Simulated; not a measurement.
**GeH4 on C(111), partly H-covered, underside capped with H: molecular dynamics**

Aim: see how the atoms of the slab or sheet move when hot. The start is relaxed first. Runs: 250 steps of 0.5 fs under a Langevin thermostat at 1200 K; 160 steps of 7.5 fs under a Langevin thermostat at 2400 K. The slab cell is 2×2, and the adsorbate is set down on it by hand.

All numbers below are computed with an electronic-structure code (DFT LDA, plane waves, PAW, scalar-relativistic, no spin polarisation).

1 further run of the same task is left out (it didn't finish).

## (1) Starting point

The cell holds 27 atoms (C16H10Ge): a = 5.049 Å, b = 5.049 Å, c = 15.776 Å, α = 90.00°, β = 90.00°, γ = 60.00°.

The coordinates stand in the first input below.

## (2) Relaxing the start

The input, input.yaml:

```yaml
accuracy: low
crystal:
  lattice:
    - [5.048742, 0.0, 0.0]
    - [2.524371, 4.372339, 0.0]
    - [0.0, 0.0, 15.776426]
  atoms:
    - { symbol: H, position: [0.1666667, 0.1666667, 0.0633857] }
    - { symbol: H, position: [0.6666667, 0.1666667, 0.0633857] }
    - { symbol: H, position: [0.1666667, 0.6666667, 0.0633857] }
    - { symbol: H, position: [0.6666667, 0.6666667, 0.0633857] }
    - { symbol: C, position: [0.1666667, 0.1666667, 0.13311] }
    - { symbol: C, position: [0.6666667, 0.1666667, 0.13311] }
    - { symbol: C, position: [0.1666667, 0.6666667, 0.13311] }
    - { symbol: C, position: [0.6666667, 0.6666667, 0.13311] }
    - { symbol: C, position: [-0.1666667, 0.3333333, 0.1657717] }
    - { symbol: C, position: [0.3333333, 0.3333333, 0.1657717] }
    - { symbol: C, position: [-0.1666667, 0.8333333, 0.1657717] }
    - { symbol: C, position: [0.3333333, 0.8333333, 0.1657717] }
    - { symbol: C, position: [-0.1666667, 0.3333333, 0.2637569] }
    - { symbol: C, position: [0.3333333, 0.3333333, 0.2637569] }
    - { symbol: C, position: [-0.1666667, 0.8333333, 0.2637569] }
    - { symbol: C, position: [0.3333333, 0.8333333, 0.2637569] }
    - { symbol: C, position: [0.0, 0.0, 0.2964186] }
    - { symbol: C, position: [0.5, 0.0, 0.2964186] }
    - { symbol: C, position: [0.0, 0.5, 0.2964186] }
    - { symbol: C, position: [0.5, 0.5, 0.2964186] }
    - { symbol: H, position: [0.0, 0.5, 0.3661429] }
    - { symbol: H, position: [0.5, 0.5, 0.3661429] }
    - { symbol: Ge, position: [-0.0101208, 0.2472274, 0.4758001] }
    - { symbol: H, position: [-0.196833, 0.1049574, 0.4435058] }
    - { symbol: H, position: [0.3185713, 0.0606488, 0.4435058] }
    - { symbol: H, position: [-0.1522988, 0.5759251, 0.4435058] }
    - { symbol: H, position: [-0.0101208, 0.2472274, 0.5727803] }
basis:
  ecutwfc: 420.0
kpoints:
  mp_grid: { grid: [2, 2, 1] }
hamiltonian:
  xc: lda
  pseudopotentials: { kind: paw, paw: { folder: soft_1 } }
scf:
  occupations: { method: fermi_dirac, width: 0.05 }
  lower_state_search: "off"
relax:
  f_tol: 0.08
  max_steps: 25
  adjacent_minimum: "off"
  constraints: [{ sites: [0, 1, 2, 3, 4, 5, 6, 7, 8, 9, 10, 11] }]
output:
  write_density: true
  write_potential: true
  elf: true
  volumetric_format: npy
```

The run is started by

```
$ dft run input.yaml --threads 1 --pin off --max-ram 3072MiB --backend cpu --events-out ev --progress --plain --runs-dir out
```

Output (excerpt; [...] marks lines left out):

```text
Warning: <dir> the record states the generating functional pbe (its physics header spells it `PBE`), which answers neither for hamiltonian.xc's functional nor for the lda family's — results may be inconsistent (PPs are generated against a specific XC)
[...]
Warning: RAYON_NUM_THREADS=1 ignored (pool sized by the plan → 1); use --threads N
[...]
Pseudopotentials: kind: paw
Pseudopotential: H, paw, valence charge 1, recommended cutoff 420 eV (normal), <dir>
Pseudopotential: C, paw, valence charge 4, recommended cutoff 420 eV (normal), <dir>
Pseudopotential: Ge, paw, valence charge 14, recommended cutoff 420 eV (normal), <dir>
Functional definition: SPW92
[...]
Crystal: 27 atoms, lattice volume = 348.262 Å³
Basis set: ecut = 420 eV, 6899 PW (Γ)
Bands: 71, of which v1, the nominal top of the filled ones, is band 44 counted from 1 (43 counted from 0)
[...]
relax step  10: F+E_penalty+E_count = -8255.67381180 eV  Δ(F+E_penalty+E_count) = -1.227e-1 eV  max|allowed force component| = 5.590e-1 eV/Å  Δτ_max = 0.1989 Å  (7 SCF iters, dr2 threshold 1.00e-4 eV, accepted)
[...]
relax step  13: F+E_penalty+E_count = -8256.60461956 eV  Δ(F+E_penalty+E_count) = -4.662e-1 eV  max|allowed force component| = 1.836e0 eV/Å  Δτ_max = 0.1949 Å  (6 SCF iters, dr2 threshold 1.00e-4 eV, accepted)
[...]
relax step  14: F+E_penalty+E_count = -8257.48346670 eV  Δ(F+E_penalty+E_count) = -8.788e-1 eV  max|allowed force component| = 2.414e0 eV/Å  Δτ_max = 0.1947 Å  (6 SCF iters, dr2 threshold 1.00e-4 eV, accepted)
[...]
relax step  15: F+E_penalty+E_count = -8258.34280160 eV  Δ(F+E_penalty+E_count) = -8.593e-1 eV  max|allowed force component| = 2.146e0 eV/Å  Δτ_max = 0.1950 Å  (5 SCF iters, dr2 threshold 1.00e-4 eV, accepted)
```

## (3) More of the same log: start relaxed

The log, continued:

```text
preconditioner: auto → Resta (q_TF=auto, 2.169 Å⁻¹)  ε∞=2.2  [insulator: Δε(μ)=2.911 eV  Ē_g=16.861 eV  σ=0.050 eV  W_gap=1.00  n_scr=64 (ndim 8)  ℏωp=18.7 eV  f_vac=0.478  D(μ)=0.00/eV (n_scr^D=0)  ε∞_Penn≈2.2  vacuum switching on, ρ_ref=2.1e-2 e/Å³]
relax step  16: F+E_penalty+E_count = -8258.82322676 eV  Δ(F+E_penalty+E_count) = -4.804e-1 eV  max|allowed force component| = 2.862e0 eV/Å  Δτ_max = 0.1950 Å  (5 SCF iters, dr2 threshold 1.00e-4 eV, accepted)
preconditioner: auto → Resta (q_TF=auto, 2.169 Å⁻¹)  ε∞=2.2  [insulator: Δε(μ)=3.020 eV  Ē_g=16.865 eV  σ=0.050 eV  W_gap=1.00  n_scr=64 (ndim 8)  ℏωp=18.7 eV  f_vac=0.481  D(μ)=0.00/eV (n_scr^D=0)  ε∞_Penn≈2.2  vacuum switching on, ρ_ref=2.1e-2 e/Å³]
relax step  17: F+E_penalty+E_count = -8259.25175835 eV  Δ(F+E_penalty+E_count) = -4.285e-1 eV  max|allowed force component| = 6.519e-1 eV/Å  Δτ_max = 0.1949 Å  (5 SCF iters, dr2 threshold 1.00e-4 eV, accepted)
preconditioner: auto → Resta (q_TF=auto, 2.169 Å⁻¹)  ε∞=2.2  [insulator: Δε(μ)=3.075 eV  Ē_g=16.907 eV  σ=0.050 eV  W_gap=1.00  n_scr=64 (ndim 8)  ℏωp=18.7 eV  f_vac=0.485  D(μ)=0.00/eV (n_scr^D=0)  ε∞_Penn≈2.2  vacuum switching on, ρ_ref=2.1e-2 e/Å³]
relax step  18: F+E_penalty+E_count = -8259.41490337 eV  Δ(F+E_penalty+E_count) = -1.631e-1 eV  max|allowed force component| = 3.635e-1 eV/Å  Δτ_max = 0.1949 Å  (5 SCF iters, dr2 threshold 2.66e-5 eV, accepted)
preconditioner: auto → Resta (q_TF=auto, 2.169 Å⁻¹)  ε∞=2.2  [insulator: Δε(μ)=3.067 eV  Ē_g=16.916 eV  σ=0.050 eV  W_gap=1.00  n_scr=64 (ndim 8)  ℏωp=18.7 eV  f_vac=0.487  D(μ)=0.00/eV (n_scr^D=0)  ε∞_Penn≈2.2  vacuum switching on, ρ_ref=2.1e-2 e/Å³]
relax step  19: F+E_penalty+E_count = -8259.47581551 eV  Δ(F+E_penalty+E_count) = -6.091e-2 eV  max|allowed force component| = 1.398e-1 eV/Å  Δτ_max = 0.2000 Å  (5 SCF iters, dr2 threshold 8.26e-6 eV, accepted)
preconditioner: auto → Resta (q_TF=auto, 2.169 Å⁻¹)  ε∞=2.2  [insulator: Δε(μ)=3.023 eV  Ē_g=16.900 eV  σ=0.050 eV  W_gap=1.00  n_scr=64 (ndim 8)  ℏωp=18.7 eV  f_vac=0.488  D(μ)=0.00/eV (n_scr^D=0)  ε∞_Penn≈2.2  vacuum switching on, ρ_ref=2.1e-2 e/Å³]
relax step  20: F+E_penalty+E_count = -8259.48666637 eV  Δ(F+E_penalty+E_count) = -1.085e-2 eV  max|allowed force component| = 1.387e-2 eV/Å  Δτ_max = 0.1090 Å  (6 SCF iters, accepted)
NSCF: frozen V_eff on 4 k-points
the band table was solved once a step of the walk had ended and its energy, with any forces and stress, was formed, with the checks that follow a solve (2007 applications of the Hamiltonian). They found nothing against the state; the energy, forces and stress were not computed again (output.eigenvalues in the input reference)
WARN: The output density's exchange-correlation potential varies sharply where the density is thin. Do not read a vacuum level from v_tot or v_xc, or from such a field of the output density. On a cell that repeats whose density bears no net charge and no dipole along the vacuum's axis use v_es (v_loc + v_h of the components); under efield.dipole_correction with no amplitude use v_es + v_field, which holds any external_charges[].barrier, or the levels of the report's work_function block, which leave it out; under a non-zero efield.amplitude the vacuum is tilted and has no level; on a cell that repeats and bears such a dipole with no correction it is tilted too, and efield.dipole_correction with no amplitude gives each side of its ramp a level where efield: is served; in a cell that repeats whose density bears a net charge (total_charge, or a fill off its count) it is curved and has none; of a slab under crystal.periodic whose density bears no net charge use v_es, which has a level on each side, short of where the two are joined; of another it falls or rises all the way out and has none; of a slab beside external_charges read slab_vacuum_level instead, which it has where they leave it neutral. The grid or the basis barely resolves most such structure, and the values can differ between equally converged runs; as a rule a tighter scf.convergence.dr2_threshold does not remove it. Where the density itself ripples (under the LDA too) a higher basis.ecutwfc lessens it. The files hold the spikes' plane waves up to the density's cutoff. Files: v_tot_of_output_density and the like, and their columns of v_z.tsv (output.write_potential); v_xc_of_output_density and the like, and their columns of v_comp_z.tsv (output.write_potential_components). Measured: with its Gaussian average of σ = 0.25 Å subtracted twice, the exchange-correlation potential is over 0.1 eV at 460 of the grid points where the equally averaged density (valence and model cores) is under 1e-3 e/Å³, and 0.281 eV at the most among them, at an averaged density of 2.8e-5 e/Å³. The input density's (outcome.potential() and, of a run that writes arrays, v_tot and v_xc) is over 0.1 eV, so measured, at 454 points of its own thin density, 0.281 eV at the most. See output.write_potential in the manual, Limitations
Free energy (F): -8259.486666 eV
Harris-Foulkes:  -8259.486666 eV  (|F-HF|=4.08e-8)
Internal energy: -8259.486666 eV  (E = F + TS)
E sigma→0 (E₀):  -8259.486666 eV
Fermi energy:    2.683277 eV
--- Per-component energies (eV) ---
  E_band       = -735.713990
  E_kinetic    = 1664.477674
  E_local      = -34904.505990  (includes V_loc(G=0)·N_el)
  E_nonlocal   = 612.100445
  E_hartree    = 16725.072601
  E_xc         = -913.400828
  E_vxc        = -1114.011891  (∫ρ·V_xc dr)
  E_paw        = -3422.921142  (= ΣΔE_a)
  E_vpaw       = -443.929782  (= ΣTr[D̂ρ^β])
  E_aug_tail   = -0.009223  (compensation charges beyond the density's cutoff)
  E_ewald      = 11976.786151
  E_core_change = 2.913646  (= ΣΔE_core)
  E_smearing   = -0.000000  (= −TS)
  E_closure    = 0.000000  (closes the sum)
  Σ components = -8259.486666   (vs F -8259.486666, Δ=0.00e0)
--- Forces (eV/Å), atoms counted from 1 ---
  atom   1  H      0.00057586     0.00022747    -0.28433393
  atom   2  H      0.00000869     0.00064460    -0.28459126
  atom   3  H     -0.00040749    -0.00054524    -0.28445796
  atom   4  H      0.00009322     0.00027696    -0.27400734
[...]
  atom   5  C     -0.00328421    -0.00196751     1.55419836
  atom   6  C      0.00330722    -0.00230161     1.55436978
  atom   7  C     -0.00050093     0.00408042     1.55479440
  atom   8  C      0.00031043     0.00025782     1.70855421
  atom   9  C      0.00341794    -0.18184506    -1.25992713
  atom  10  C      0.00199149    -0.00051987    -1.45762989
  atom  11  C      0.15989501     0.09681152    -1.25404464
  atom  12  C     -0.16237670     0.09171773    -1.26268453
  atom  13  C      0.00323450    -0.00661107     0.00572372
  atom  14  C     -0.00340959     0.00325195    -0.00291426
  atom  15  C      0.00563587     0.00239074    -0.00704474
  atom  16  C     -0.00910935     0.00509776    -0.00133092
  atom  17  C     -0.01200802     0.00480639    -0.00795645
  atom  18  C      0.00788061    -0.01387437    -0.00334661
  atom  19  C     -0.01178659     0.01245604    -0.00223313
  atom  20  C      0.01186648     0.00399309    -0.00477499
  atom  21  H     -0.00279217    -0.00138578     0.00223582
  atom  22  H     -0.00084788    -0.00328665     0.00524903
  atom  23  Ge     0.00491738     0.00231252     0.01273694
  atom  24  H      0.00482830    -0.00888807     0.00352912
  atom  25  H      0.00160118     0.00378557     0.00371891
  atom  26  H     -0.00440563    -0.01083640    -0.00247428
  atom  27  H      0.00134405     0.00001989    -0.01086420
  max |Σ_I F_I| component: 4.94e-4 eV/Å
--- Band table (eV) ---
  k-point 0: bands = ["-22.8965", "-22.8963", "-22.8544", "-22.8174", "-22.8172", "-18.5199", "-15.7489", "-13.2455", "-13.2436", "-13.2345", "-12.1816", "-12.1807", "-12.0940", "-10.4570", "-9.9595", "-9.9587", "-9.8958", "-9.7854", "-9.7849", "-9.7162", "-8.0286", "-5.3451", "-5.3443", "-5.3247", "-5.0624", "-4.7267", "-4.7253", "-3.8832", "-3.7401", "-3.6994", "-3.6988", "-2.1315", "-2.1203", "-1.9340", "-1.9280", "-1.8397", "-1.7824", "-1.7818", "-1.7064", "-0.4930", "-0.3597", "-0.3589", "1.1664", "1.1666", "4.1656", "4.4448", "5.5234", "6.2310", "6.2491", "6.3766", "7.0007", "7.2945", "7.2957", "7.4118", "7.4600", "7.4704", "8.0895", "8.5435", "8.5446", "8.7792", "9.2930", "9.2939", "9.3573", "9.4643", "9.4826", "9.7235", "10.0091", "10.0095", "10.1203", "10.2936", "10.2943"]
  k-point 1: bands = ["-22.8965", "-22.8961", "-22.8541", "-22.8176", "-22.8171", "-17.0295", "-16.9968", "-14.3157", "-14.3005", "-14.1383", "-14.1155", "-11.6528", "-11.5948", "-9.3177", "-9.2081", "-9.1776", "-8.9701", "-7.6766", "-7.6475", "-7.4905", "-6.1712", "-5.9837", "-5.6322", "-5.5578", "-5.4406", "-5.3939", "-5.0541", "-4.8293", "-4.7205", "-4.1937", "-3.5927", "-3.4761", "-3.3702", "-3.0052", "-2.6359", "-2.4075", "-2.3859", "-2.1355", "-1.8492", "-1.7463", "-0.6606", "-0.5770", "-0.5655", "-0.5221", "4.7763", "5.7554", "5.8315", "5.9541", "6.6339", "6.8892", "7.5059", "7.7196", "7.9280", "8.0106", "8.3108", "8.3544", "8.4849", "9.0202", "9.1597", "9.3211", "9.3784", "9.5902", "9.6150", "9.9808", "10.3719", "10.5497", "10.7429", "10.9367", "10.9852", "11.0297", "11.4503"]
  k-point 2: bands = ["-22.8966", "-22.8960", "-22.8541", "-22.8176", "-22.8171", "-17.0298", "-16.9965", "-14.3157", "-14.3005", "-14.1379", "-14.1157", "-11.6526", "-11.5948", "-9.3186", "-9.2089", "-9.1773", "-8.9696", "-7.6763", "-7.6479", "-7.4895", "-6.1708", "-5.9838", "-5.6329", "-5.5571", "-5.4397", "-5.3948", "-5.0532", "-4.8289", "-4.7204", "-4.1943", "-3.5947", "-3.4748", "-3.3699", "-3.0043", "-2.6425", "-2.4090", "-2.3848", "-2.1347", "-1.8496", "-1.7411", "-0.6596", "-0.5763", "-0.5664", "-0.5235", "4.7846", "5.7533", "5.8314", "5.9522", "6.6331", "6.8882", "7.4966", "7.7299", "7.9264", "8.0093", "8.3032", "8.3535", "8.4875", "9.0309", "9.1597", "9.3257", "9.3794", "9.5857", "9.6098", "9.9835", "10.3689", "10.5514", "10.7524", "10.9362", "10.9851", "11.0308", "11.4507"]
  k-point 3: bands = ["-22.8967", "-22.8959", "-22.8541", "-22.8174", "-22.8173", "-17.0292", "-16.9972", "-14.3160", "-14.3002", "-14.1386", "-14.1149", "-11.6528", "-11.5947", "-9.3180", "-9.2090", "-9.1780", "-8.9693", "-7.6764", "-7.6474", "-7.4904", "-6.1708", "-5.9834", "-5.6328", "-5.5580", "-5.4409", "-5.3933", "-5.0544", "-4.8286", "-4.7198", "-4.1940", "-3.5931", "-3.4756", "-3.3708", "-3.0054", "-2.6391", "-2.4073", "-2.3866", "-2.1355", "-1.8488", "-1.7436", "-0.6599", "-0.5771", "-0.5656", "-0.5214", "4.7802", "5.7549", "5.8317", "5.9542", "6.6354", "6.8833", "7.5019", "7.7224", "7.9279", "8.0110", "8.3110", "8.3525", "8.4846", "9.0212", "9.1595", "9.3228", "9.3790", "9.5902", "9.6146", "9.9816", "10.3720", "10.5489", "10.7447", "10.9366", "10.9852", "11.0308", "11.4502"]
--- Relaxed structure (20 steps of the walk, 20 accepted, 0 SCFs on fresh bases) ---
  F+E_penalty+E_count = -8259.48666637 eV   max|allowed force component| = 1.387e-2 eV/Å
  atoms:
    - { symbol: H, position: [0.1666667, 0.16666670000000003, 0.06338570000000002] }
    - { symbol: H, position: [0.6666667, 0.16666670000000003, 0.06338570000000002] }
    - { symbol: H, position: [0.1666667, 0.6666667000000001, 0.06338570000000002] }
    - { symbol: H, position: [0.6666667, 0.6666667000000001, 0.06338570000000002] }
    - { symbol: C, position: [0.1666667, 0.16666670000000003, 0.13311] }
    - { symbol: C, position: [0.6666667, 0.16666670000000003, 0.13311] }
    - { symbol: C, position: [0.1666667, 0.6666667000000001, 0.13311] }
    - { symbol: C, position: [0.6666667, 0.6666667000000001, 0.13311] }
    - { symbol: C, position: [-0.16666670000000003, 0.33333330000000005, 0.1657717] }
    - { symbol: C, position: [0.3333333, 0.33333330000000005, 0.1657717] }
    - { symbol: C, position: [-0.16666669999999997, 0.8333333, 0.1657717] }
    - { symbol: C, position: [0.33333330000000005, 0.8333333, 0.1657717] }
    - { symbol: C, position: [-0.1665689016698733, 0.33324698729143587, 0.2631021038829242] }
    - { symbol: C, position: [0.3333637563408375, 0.33333638808563076, 0.26235220499827544] }
    - { symbol: C, position: [-0.1666227350044136, 0.8334790508527379, 0.26312681399820625] }
    - { symbol: C, position: [0.3331918588674813, 0.8333970942250256, 0.2630955819443131] }
    - { symbol: C, position: [6.033682281723226e-5, 5.53489350876042e-5, 0.29512957635084397] }
    - { symbol: C, position: [0.49972616158834793, 0.00031087594562326606, 0.2925720821270052] }
    - { symbol: C, position: [0.0003611448065840295, 0.49993323538547635, 0.29257143798789315] }
    - { symbol: C, position: [0.4998740200855073, 0.4998635048927695, 0.29256956811238166] }
    - { symbol: H, position: [0.0011502168816259206, 0.49975416437045683, 0.3630145952999195] }
    - { symbol: H, position: [0.4994155911023279, 0.49978797007329434, 0.3630065506546818] }
    - { symbol: Ge, position: [-0.001031739398796722, 0.0011150232208848128, 0.4226793723456453] }
    - { symbol: H, position: [-0.16986468286344503, -0.1556366449830906, 0.4592000329079212] }
    - { symbol: H, position: [0.49918884507937084, 0.0007858431377261911, 0.36300955837160664] }
    - { symbol: H, position: [-0.15933646076844651, 0.32706213984943283, 0.4590951460413382] }
    - { symbol: H, position: [0.3235090084777806, -0.16587668725398458, 0.45999309419725] }
```

It took 1.7 min on 1 thread of Arm Neoverse V2, shared host; peak memory 0.5 GiB.

Relaxation path:

| step | energy from step 1 (eV/cell) | largest force component (eV/Å) |
| --- | --- | --- |
| 1 | 0.0000 | 4.3320 |
| 2 | -1.0219 | 1.6256 |
| 3 | -1.2348 | 0.7909 |
| 4 | -1.3321 | 0.2944 |
| 5 | -1.3882 | 0.1839 |
| 6 | -1.4424 | 0.2523 |
| 7 | -1.5061 | 0.3037 |
| 8 | -1.5794 | 0.3696 |
| 9 | -1.6691 | 0.3807 |
| 10 | -1.7917 | 0.5590 |
| 11 | -1.9714 | 0.8510 |
| 12 | -2.2564 | 1.2801 |
| 13 | -2.7225 | 1.8362 |
| 14 | -3.6014 | 2.4143 |
| 15 | -4.4607 | 2.1458 |
| 16 | -4.9411 | 2.8624 |
| 17 | -5.3697 | 0.6519 |
| 18 | -5.5328 | 0.3635 |
| 19 | -5.5937 | 0.1398 |
| 20 | -5.6046 | 0.0139 |

Step 1 is the start. 12 atoms are held fixed.

The atom that moved most is H27, by 2.62 Å.

[end of part 1 of 3]
